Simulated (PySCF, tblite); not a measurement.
# C₂H₁₃Cl₂Ge₄O₂−, a cluster model of a defect (Ge site with back bonds C, O[GeH3], Cl): infrared bands, NMR shifts, core binding energies and electronic excitations

Aim: the infrared bands, NMR shifts, core binding energies and electronic excitations of `[CH3][Ge]([Cl])([H][Ge]([CH3])([Cl])[O][GeH3])[O][GeH3]`. It is drawn as: bond-centre hydrogen.

Computed with tblite 0.8.0 and PySCF 2.14.0; each step states its level. No surroundings beyond the atoms listed, unless a continuum is named. Atoms count from 0, parts from 1.

## 1. The system as given

23 atoms, charge -1, multiplicity 1; geometry: distance geometry start.

## 2. Geometry optimisation with GFN1-xTB

The job: settings as JSON, then the geometry in Å.

```
{"job": {"kind": "relax", "xc": "GFN1-xTB", "basis": "xTB"}, "charge": -1, "multiplicity": 1}
Ge    -0.059488     0.982183    -0.303813
C     -1.831574     1.190729    -1.043109
O     -0.192068     0.416386     1.497355
Ge     1.015971     0.816953     2.809777
Cl     1.017363     2.907724    -0.349738
H      0.689731    -0.062141    -1.077623
Ge     1.418175    -1.238867    -1.676645
C      3.333602    -0.947468    -1.576539
O      0.946790    -2.756056    -0.721670
Ge     0.880037    -2.888867     1.117572
Cl     0.828114    -1.469444    -3.807554
H     -2.310933     1.974635    -0.541643
H     -2.364983     0.324785    -0.929667
H     -1.762223     1.415760    -2.052506
H      0.342813     1.547595     3.929822
H      2.144163     1.659513     2.261799
H      1.598100    -0.482897     3.381332
H      3.739531    -1.492939    -0.800983
H      3.535133     0.065287    -1.421330
H      3.777944    -1.235401    -2.472420
H     -0.485601    -2.448112     1.589176
H      1.944461    -2.002061     1.712548
H      1.127859    -4.306284     1.532078
```

With the program's defaults for keys left out, this is: GFN1-xTB geometry optimisation, gas phase.

The run is started by

```
$ OMP_NUM_THREADS=1 python cluster_run.py task.json out
```

One launch serves the whole session: the jobs run in the order shown.

Output:

```text
step      E/eV     max force
  0    -981.61237    2.588
  1    -982.24622    2.145
  2    -982.93922    1.543
  3    -983.19543    1.150
  4    -983.42304    0.922
  5    -983.59088    0.725
  6    -983.69893    0.948
  7    -983.79169    0.768
  8    -983.86074    0.766
  9    -983.91997    0.816
 10    -984.03516    1.170
 11    -984.21430    1.789
 12    -984.37308    1.410
 13    -984.58222    1.137
 14    -984.69338    0.956
 15    -984.82038    1.187
 16    -984.96150    1.246
 17    -985.07710    1.132
 18    -985.15673    0.953
 19    -985.21155    0.560
 20    -985.27533    0.677
 21    -985.34200    0.609
 22    -985.39243    0.741
 23    -985.42356    0.586
 24    -985.44113    0.262
 25    -985.45332    0.249
 26    -985.46163    0.265
 27    -985.46793    0.275
 28    -985.47266    0.200
 29    -985.47732    0.183
 30    -985.48307    0.230
 31    -985.49017    0.264
 32    -985.49720    0.229
 33    -985.50206    0.167
 34    -985.50497    0.113
 35    -985.50764    0.140
 36    -985.51114    0.164
 37    -985.51596    0.251
 38    -985.52265    0.340
 39    -985.53145    0.382
 40    -985.54205    0.326
 41    -985.55371    0.239
 42    -985.56715    0.309
 43    -985.58448    0.363
 44    -985.60648    0.492
 45    -985.63129    0.472
 46    -985.65374    0.299
 47    -985.66852    0.288
 48    -985.68039    0.255
 49    -985.69208    0.423
 50    -985.69839    0.298
 51    -985.71169    0.260
 52    -985.72141    0.215
 53    -985.73037    0.297
 54    -985.73910    0.310
 55    -985.74931    0.186
 56    -985.75735    0.226
 57    -985.76573    0.272
 58    -985.77446    0.282
 59    -985.78304    0.238
 60    -985.78953    0.184
 61    -985.79494    0.181
 62    -985.80094    0.209
 63    -985.80759    0.203
 64    -985.81348    0.224
 65    -985.81861    0.215
 66    -985.82430    0.188
 67    -985.83129    0.267
 68    -985.83871    0.229
 69    -985.84437    0.147
 70    -985.84749    0.120
 71    -985.84944    0.127
 72    -985.85123    0.132
 73    -985.85289    0.126
 74    -985.85452    0.121
 75    -985.85633    0.096
 76    -985.85834    0.112
 77    -985.86008    0.092
 78    -985.86142    0.099
 79    -985.86273    0.100
 80    -985.86439    0.123
 81    -985.86631    0.142
 82    -985.86785    0.094
 83    -985.86877    0.058
 84    -985.86952    0.061
 85    -985.87039    0.084
 86    -985.87128    0.090
 87    -985.87199    0.057
 88    -985.87251    0.062
 89    -985.87312    0.057
 90    -985.87406    0.095
 91    -985.87523    0.100
 92    -985.87618    0.058
 93    -985.87674    0.042
 94    -985.87715    0.050
 95    -985.87764    0.070
 96    -985.87822    0.063
 97    -985.87875    0.060
 98    -985.87924    0.049
 99    -985.87979    0.059
100    -985.88055    0.080
101    -985.88148    0.091
102    -985.88237    0.095
103    -985.88313    0.075
104    -985.88388    0.071
105    -985.88476    0.069
106    -985.88575    0.080
107    -985.88668    0.068
108    -985.88752    0.068
109    -985.88831    0.077
110    -985.88902    0.064
111    -985.88965    0.047
112    -985.89033    0.068
113    -985.89120    0.075
114    -985.89227    0.087
115    -985.89327    0.080
116    -985.89408    0.066
117    -985.89473    0.075
118    -985.89546    0.078
119    -985.89623    0.111
120    -985.89697    0.098
121    -985.89753    0.058
122    -985.89796    0.047
123    -985.89827    0.064
124    -985.89856    0.067
125    -985.89879    0.037
126    -985.89894    0.025
127    -985.89906    0.030
128    -985.89917    0.029
129    -985.89929    0.038
130    -985.89943    0.037
131    -985.89957    0.032
132    -985.89971    0.039
133    -985.89984    0.031
134    -985.89995    0.031
135    -985.90004    0.026
136    -985.90013    0.032
137    -985.90026    0.036
138    -985.90047    0.038
139    -985.90073    0.048
140    -985.90104    0.057
141    -985.90133    0.047
142    -985.90157    0.032
143    -985.90180    0.039
144    -985.90211    0.063
145    -985.90248    0.082
146    -985.90291    0.070
147    -985.90327    0.036
148    -985.90348    0.026
149    -985.90361    0.028
150    -985.90379    0.026
151    -985.90392    0.019
152    -985.90403    0.021
153    -985.90412    0.024
154    -985.90423    0.032
155    -985.90434    0.029
156    -985.90445    0.025
157    -985.90454    0.024
158    -985.90464    0.029
159    -985.90476    0.037
160    -985.90494    0.038
161    -985.90513    0.042
162    -985.90528    0.031
163    -985.90538    0.023
164    -985.90546    0.029
165    -985.90555    0.024
166    -985.90565    0.021
167    -985.90571    0.023
168    -985.90578    0.022
169    -985.90586    0.023
170    -985.90594    0.025
171    -985.90600    0.019
172    -985.90606    0.017
173    -985.90612    0.018
174    -985.90618    0.019
175    -985.90624    0.018
176    -985.90629    0.017
177    -985.90634    0.020
178    -985.90640    0.023
179    -985.90647    0.020
180    -985.90653    0.015
181    -985.90658    0.015
182    -985.90661    0.017
183    -985.90665    0.018
184    -985.90668    0.014
185    -985.90671    0.014
186    -985.90675    0.019
187    -985.90677    0.021
188    -985.90682    0.017
189    -985.90686    0.015
190    -985.90691    0.016
191    -985.90695    0.016
192    -985.90699    0.015
193    -985.90704    0.016
194    -985.90708    0.012
195    -985.90712    0.013
196    -985.90716    0.014
197    -985.90721    0.019
198    -985.90730    0.028
199    -985.90741    0.029
200    -985.90752    0.020
201    -985.90752    0.020
202    -985.90912    0.188
203    -985.90939    0.050
204    -985.91045    0.037
205    -985.90809    0.335
206    -985.91122    0.029
207    -985.91177    0.038
208    -985.91291    0.204
209    -985.91388    0.077
210    -985.91541    0.049
211    -985.91739    0.112
212    -985.91880    0.179
213    -985.92159    0.124
214    -985.92308    0.113
215    -985.92571    0.070
216    -985.92778    0.087
217    -985.92852    0.138
218    -985.92982    0.136
219    -985.93088    0.157
220    -985.92815    0.309
221    -985.93103    0.095
222    -985.92556    0.240
223    -985.92746    0.216
224    -985.93146    0.106
225    -985.93203    0.138
226    -985.92896    0.223
227    -985.93311    0.102
228    -985.93017    0.244
229    -985.93382    0.052
230    -985.92857    0.321
231    -985.93392    0.093
232    -985.93056    0.236
233    -985.93476    0.022
234    -985.93459    0.138
235    -985.93521    0.065
236    -985.93549    0.082
237    -985.93663    0.051
238    -985.93787    0.094
239    -985.93977    0.115
240    -985.94190    0.109
241    -985.94375    0.114
242    -985.94607    0.111
243    -985.94547    0.182
244    -985.94718    0.156
245    -985.94813    0.209
246    -985.94887    0.134
247    -985.94639    0.216
248    -985.94733    0.265
249    -985.94932    0.186
250    -985.94726    0.301
251    -985.95194    0.134
252    -985.95270    0.076
253    -985.95300    0.069
254    -985.95361    0.059
255    -985.95392    0.046
256    -985.95446    0.040
257    -985.95554    0.063
258    -985.95684    0.073
259    -985.95838    0.086
260    -985.96028    0.085
261    -985.96145    0.107
262    -985.96346    0.143
263    -985.96603    0.138
264    -985.96796    0.166
265    -985.97044    0.175
266    -985.97296    0.144
267    -985.97465    0.188
268    -985.97818    0.098
269    -985.97936    0.134
270    -985.98047    0.104
271    -985.98052    0.106
272    -985.98171    0.087
273    -985.98090    0.147
274    -985.98169    0.104
275    -985.98192    0.127
276    -985.98318    0.047
277    -985.98333    0.050
278    -985.98364    0.030
279    -985.98383    0.035
280    -985.98405    0.032
281    -985.98422    0.020
282    -985.98422    0.020
283    -985.98470    0.025
284    -985.98485    0.081
285    -985.98512    0.029
286    -985.98539    0.013
287    -985.98502    0.136
288    -985.98559    0.013
289    -985.98569    0.008
290    -985.98575    0.059
291    -985.98584    0.020
292    -985.98591    0.012
293    -985.98602    0.051
294    -985.98610    0.006
```

Relaxation path:

| step | energy from step 0 (eV) | largest force (eV/Å) |
| --- | --- | --- |
| 0 | 0.0000 | 2.5887 |
| 12 | -2.7607 | 1.4099 |
| 24 | -3.8288 | 0.2617 |
| 36 | -3.8988 | 0.1643 |
| 48 | -4.0680 | 0.2554 |
| 60 | -4.1772 | 0.1833 |
| 72 | -4.2389 | 0.1323 |
| 84 | -4.2571 | 0.0610 |
| 96 | -4.2659 | 0.0624 |
| 108 | -4.2751 | 0.0683 |
| 120 | -4.2846 | 0.0988 |
| 132 | -4.2873 | 0.0398 |
| 144 | -4.2897 | 0.0627 |
| 156 | -4.2921 | 0.0253 |
| 168 | -4.2934 | 0.0218 |
| 180 | -4.2942 | 0.0148 |
| 192 | -4.2946 | 0.0145 |
| 204 | -4.2981 | 0.0370 |
| 216 | -4.3154 | 0.0867 |
| 228 | -4.3178 | 0.2442 |
| 240 | -4.3295 | 0.1088 |
| 252 | -4.3403 | 0.0764 |
| 264 | -4.3556 | 0.1657 |
| 276 | -4.3708 | 0.0469 |
| 288 | -4.3732 | 0.0130 |
| 294 | -4.3737 | 0.0057 |

Distances of close pairs at the start and the end, largest changes first:

| bond | before (Å) | after (Å) | change (Å) |
| --- | --- | --- | --- |
| Ge0–H5 | 1.500 | 3.443 | +1.943 |
| Ge0–Cl4 | 2.207 | 2.318 | +0.111 |
| O2–Ge3 | 1.828 | 1.737 | -0.091 |
| Ge6–O8 | 1.854 | 1.778 | -0.075 |
| O8–Ge9 | 1.845 | 1.773 | -0.072 |
| C1–H12 | 1.023 | 1.093 | +0.069 |
| Ge0–C1 | 1.931 | 2.000 | +0.069 |
| C7–H17 | 1.031 | 1.089 | +0.058 |

Bonds of the start that broke: Ge0–H5.

## 3. Harmonic vibrations: GFN1-xTB

The job: settings as JSON, then the geometry in Å.

```
{"job": {"kind": "ir", "xc": "GFN1-xTB", "basis": "xTB"}, "charge": -1, "multiplicity": 1}
Ge    -1.151152     0.934762     0.103810
C     -2.898301     1.898101     0.244197
O     -0.461570     1.720719     1.731345
Ge     1.076094     1.495086     2.507951
Cl    -0.203325     2.452850    -1.369036
H     -0.104233    -0.468329    -2.861350
Ge     0.932983    -1.249806    -2.182419
C      2.294075    -0.390851    -1.113672
O      0.215645    -2.609500    -1.288573
Ge    -0.853438    -2.773351     0.116064
Cl     1.999226    -2.269395    -3.770302
H     -2.756116     2.943577     0.524567
H     -3.535959     1.436410     1.001931
H     -3.447688     1.875271    -0.699765
H      0.922929     1.931067     3.918121
H      2.146403     2.303452     1.872965
H      1.512438     0.074245     2.497518
H      1.900028    -0.107348    -0.138407
H      2.695813     0.504183    -1.587108
H      3.118845    -1.087168    -0.957004
H     -2.208414    -2.272733    -0.194066
H     -0.283979    -2.102769     1.301555
H     -0.910306    -4.238475     0.341679
```

With the program's defaults for keys left out, this is: GFN1-xTB harmonic vibrations, gas phase.

Output:

```text
mode    cm-1     km/mol
  1      16.8      0.02
  2      21.8      0.46
  3      31.4      0.86
  4      34.4      3.51
  5      40.3      0.40
  6      45.5      0.93
  7      56.7      4.09
  8      57.5      6.12
  9      71.1      1.52
 10      77.0      2.59
 11      93.5      2.43
 12     107.0      0.01
 13     109.1      0.53
 14     141.8      8.16
 15     156.9      1.82
 16     164.9      6.79
 17     179.4      7.43
 18     189.6      6.63
 19     194.1     21.57
 20     241.3      2.73
 21     248.8    164.08
 22     313.7    103.22
 23     350.7    148.96
 24     373.3     72.97
 25     532.0    126.62
 26     591.8     88.91
 27     604.4    168.93
 28     607.9    168.38
 29     617.6    215.30
 30     620.4    252.73
 31     632.9    504.03
 32     634.2    517.66
 33     664.6    311.85
 34     700.1     47.18
 35     709.0     48.72
 36     719.3     76.79
 37     765.2     60.56
 38     793.8    115.86
 39     827.6    143.14
 40     833.8     68.26
 41     843.0    156.95
 42     855.7    175.45
 43     861.2    166.81
 44     863.7    147.58
 45    1267.2     14.33
 46    1272.1     31.79
 47    1406.5      7.92
 48    1418.2      3.71
 49    1438.2      6.79
 50    1449.4      2.52
 51    2154.9    605.06
 52    2179.2    593.46
 53    2190.8    613.93
 54    2213.9     20.06
 55    2216.8    665.98
 56    2251.0    155.28
 57    2305.2    352.38
 58    2975.0     40.67
 59    2994.6     24.64
 60    3003.4     64.76
 61    3009.8     51.70
 62    3030.5     38.41
 63    3041.5     32.87
```

The strongest bands and the atoms that carry them:

| cm⁻¹ | km/mol | atoms |
| --- | --- | --- |
| 633 | 504.0 | H5 25 %, O8 22 %, H21 13 %, C7 10 % |
| 634 | 517.7 | O2 40 %, H16 15 % |
| 2155 | 605.1 | H16 80 %, H15 16 % |
| 2179 | 593.5 | H14 48 %, H15 46 % |
| 2191 | 613.9 | H22 88 % |
| 2217 | 666.0 | H20 52 %, H21 33 % |

## 4. Nuclear shieldings: PBE0/pcSseg-1

Same as in step 3 but for these lines:

```diff
@@ -1,2 +1,2 @@
-{"job": {"kind": "ir", "xc": "GFN1-xTB", "basis": "xTB"}, "charge": -1, "multiplicity": 1}
+{"job": {"kind": "nmr", "xc": "PBE0", "basis": "pcSseg-1"}, "charge": -1, "multiplicity": 1}
 Ge    -1.151152     0.934762     0.103810
```

Method: GIAO PBE0/pcSseg-1 NMR shielding, non-relativistic, gas phase.

Output:

```text
coarse grid: 95152 points
cycle   1  E = -9460.0803750376  dE = -2.139e+00  |g| = 2.117e+00  |ddm| = 4.686e+00
cycle   2  E = -9458.5692093766  dE =  1.511e+00  |g| = 3.350e+00  |ddm| = 4.055e+00
cycle   3  E = -9460.4187369957  dE = -1.850e+00  |g| = 8.962e-01  |ddm| = 3.538e+00
cycle   4  E = -9460.5678617935  dE = -1.491e-01  |g| = 1.584e-01  |ddm| = 7.362e-01
cycle   5  E = -9460.5700167439  dE = -2.155e-03  |g| = 9.007e-02  |ddm| = 1.910e-01
cycle   6  E = -9460.5714637808  dE = -1.447e-03  |g| = 2.666e-02  |ddm| = 8.513e-02
cycle   7  E = -9460.5715868366  dE = -1.231e-04  |g| = 6.281e-03  |ddm| = 2.634e-02
cycle   8  E = -9460.5715968738  dE = -1.004e-05  |g| = 1.455e-03  |ddm| = 8.378e-03
cycle   9  E = -9460.5715972294  dE = -3.556e-07  |g| = 4.156e-04  |ddm| = 1.463e-03
final grid: 190312 points
cycle  10  E = -9460.5715533549  dE = -1.177e-07  |g| = 5.614e-04  |ddm| = 2.430e-03
cycle  11  E = -9460.5715532731  dE =  8.176e-08  |g| = 8.646e-04  |ddm| = 1.076e-03
cycle  12  E = -9460.5715534078  dE = -1.347e-07  |g| = 1.618e-04  |ddm| = 7.012e-04
cycle  13  E = -9460.5715534124  dE = -4.580e-09  |g| = 1.880e-05  |ddm| = 1.327e-04
cycle  14  E = -9460.5715534125  dE = -1.055e-10  |g| = 7.414e-06  |ddm| = 2.869e-05
converged SCF energy = -9460.5715534125

GIAO shielding tensors (ppm)
atom      isotropic    diamagn.    paramagn.     s11        s22        s33       span
  0 Ge    1125.794    2760.137   -1634.343    866.220   1054.877   1456.284    590.064
  1 C      166.107     251.988     -85.881    149.283    157.768    191.269     41.986
  2 O      268.534     410.634    -142.100    115.309    335.274    355.018    239.709
  3 Ge    1431.538    2757.029   -1325.491   1290.037   1298.832   1705.744    415.707
  4 Cl     859.219    1152.987    -293.768    644.303    940.457    992.896    348.593
  5 H       25.530      30.202      -4.671     17.268     22.621     36.703     19.435
  6 Ge    1246.908    2756.139   -1509.231   1163.104   1236.897   1340.722    177.618
  7 C      177.506     254.050     -76.544    165.762    174.696    192.061     26.298
  8 O      323.422     408.161     -84.740    280.321    307.005    382.939    102.619
  9 Ge    1407.242    2756.708   -1349.466   1293.133   1311.277   1617.316    324.183
 10 Cl     923.960    1146.960    -223.001    792.933    952.908   1026.038    233.104
 11 H       30.818      31.017      -0.199     27.062     28.860     36.530      9.467
 12 H       31.619      31.979      -0.360     27.868     28.807     38.181     10.312
 13 H       31.690      31.907      -0.217     27.914     29.266     37.889      9.975
 14 H       27.422      30.122      -2.700     19.995     22.151     40.121     20.126
 15 H       27.159      30.839      -3.680     20.205     23.534     37.737     17.532
 16 H       27.137      31.515      -4.378     20.109     24.388     36.914     16.806
 17 H       29.786      36.138      -6.352     23.290     27.130     38.938     15.647
 18 H       30.531      30.652      -0.121     26.173     28.525     36.895     10.723
 19 H       31.322      29.423       1.899     26.393     29.558     38.014     11.621
 20 H       26.881      31.133      -4.252     19.872     23.622     37.148     17.276
 21 H       26.625      31.756      -5.131     19.209     23.886     36.778     17.569
 22 H       27.061      29.381      -2.319     19.518     21.870     39.796     20.278
```

Run time: 3.4 min. Hardware: 1 thread of Intel Xeon Platinum 8488C, shared host; peak memory 2.4 GiB.

No reference compound was run at this level, so shieldings alone are listed. Each atom is listed at this fixed geometry, with no averaging over motion; a spectrum would average atoms that exchange fast.

| atoms | σ (ppm) |
| --- | --- |
| C1 | 166.1 |
| C7 | 177.5 |
| H5 | 25.53 |
| H21 | 26.62 |
| H20 | 26.88 |
| H22 | 27.06 |
| H16 | 27.14 |
| H15 | 27.16 |
| H14 | 27.42 |
| H17 | 29.79 |
| H18 | 30.53 |
| H11 | 30.82 |
| H19 | 31.32 |
| H12 | 31.62 |
| H13 | 31.69 |
| Ge0 | 1126 |
| Ge6 | 1247 |
| Ge9 | 1407 |
| Ge3 | 1432 |
| O2 | 268.5 |
| O8 | 323.4 |
| Cl4 | 859 |
| Cl10 | 924 |

The run also stored atomic charges by several schemes (e):

| atoms | Mulliken | IAO | Hirshfeld | ESP fit |
| --- | --- | --- | --- | --- |
| Ge0 | 0.44 | 0.41 | 0.18 | 0.44 |
| C1 | -0.54 | -0.68 | -0.25 | -0.87 |
| O2 | -0.90 | -0.83 | -0.39 | -0.44 |
| Ge3 | 0.57 | 0.72 | 0.31 | 0.35 |
| Cl4 | -0.52 | -0.49 | -0.35 | -0.44 |
| Ge6 | 0.93 | 1.05 | 0.43 | 0.66 |
| C7 | -0.57 | -0.69 | -0.21 | -0.58 |
| O8 | -0.93 | -0.83 | -0.36 | -0.53 |
| Ge9 | 0.57 | 0.73 | 0.33 | 0.52 |
| Cl10 | -0.42 | -0.39 | -0.24 | -0.33 |

Mayer bond orders: Ge0–C1 0.96, Ge0–O2 0.64, O2–Ge3 1.00, Ge0–Cl4 0.68, Ge6–C7 1.02, Ge6–O8 0.80, O8–Ge9 0.80, Ge6–Cl10 0.85.

Orbitals, density, ELF and potential are computed afterwards from the orbital file.

Frontier orbitals at PBE0/pcSseg-1, with the share of their density that lies nearest to each atom:

| orbital | energy (eV) | lies on |
| --- | --- | --- |
| HOMO | -1.88 | Ge0 46 %; Cl4 12 %; C1 11 % |
| LUMO | 3.15 | O8 20 %; Ge9 16 %; H20, H21, H22 about 12 % each |

ELF in a plane through or near 5 of the atoms.

Ten even steps from ' ' (0.00) to '@' (1.00):
```
                                                        
                                                        
                              ==%%%%==                  
                            ==@@@@@@@@..                
                ..          ==@@@@@@@@--                
            ..%%@@##::..    ..%%@@@@##..                
            ==@@@@@@**@@@@==  ..::::::..                
              **@@%%**@@@@##    ::++**++--              
        ....    --++++%%##..    --%%%%%%++..            
      ::====    ::--==..  ..++==::##%%##--              
      --++==  ..::..::  ..%%##::**....                  
      ::==::  ..**++==....%%%%::**..++--::..            
      ....    ::****--    **@@**::++##****::            
              ..====..    ..++++::--**@@@@##..          
                                    ::%%@@##..          
                                      ..::..            
                                                        
                                                        
                                                        
                                                        
```
The map spans 14.3 Å across and 11.8 Å up, centred on the molecule. Atoms in the plane (x, y in Å): Ge0 (1.3, -0.7), H12 (3.2, -2.3), H15 (1.6, 3.3), H17 (-1.1, 1.6), H19 (-2.8, 2.0).

log10 of the density (e/Å³) in the same plane.

Ten even steps from '0' (-4.0) to '9' (1.3):
```
0000000000000000000000000000
0000000000000001121100000000
0000000000000123443210000000
0000000111111234555321000000
0000001233332345776432100000
0000013455544345776532100000
0000124577666545666543100000
0001224567777544567653100000
0023344456666545678754100000
0124444566654456677754100000
0234555567655568976543220000
0134455677655568976654321000
0023444566654566667765431000
0002233455544455566776431000
0000001233333333345665321000
0000000011223222234443210000
0000000000112111122222100000
0000000000000000000110000000
0000000000000000000000000000
0000000000000000000000000000
```
The map spans 14.3 Å across and 11.8 Å up, centred on the molecule. Atoms in the plane (x, y in Å): Ge0 (1.3, -0.7), H12 (3.2, -2.3), H15 (1.6, 3.3), H17 (-1.1, 1.6), H19 (-2.8, 2.0).

On the surface of density 0.002 e/bohr³ the electrostatic potential runs from -4.95 V near O2 to -1.86 V near H22.

[end of part 1 of 2]
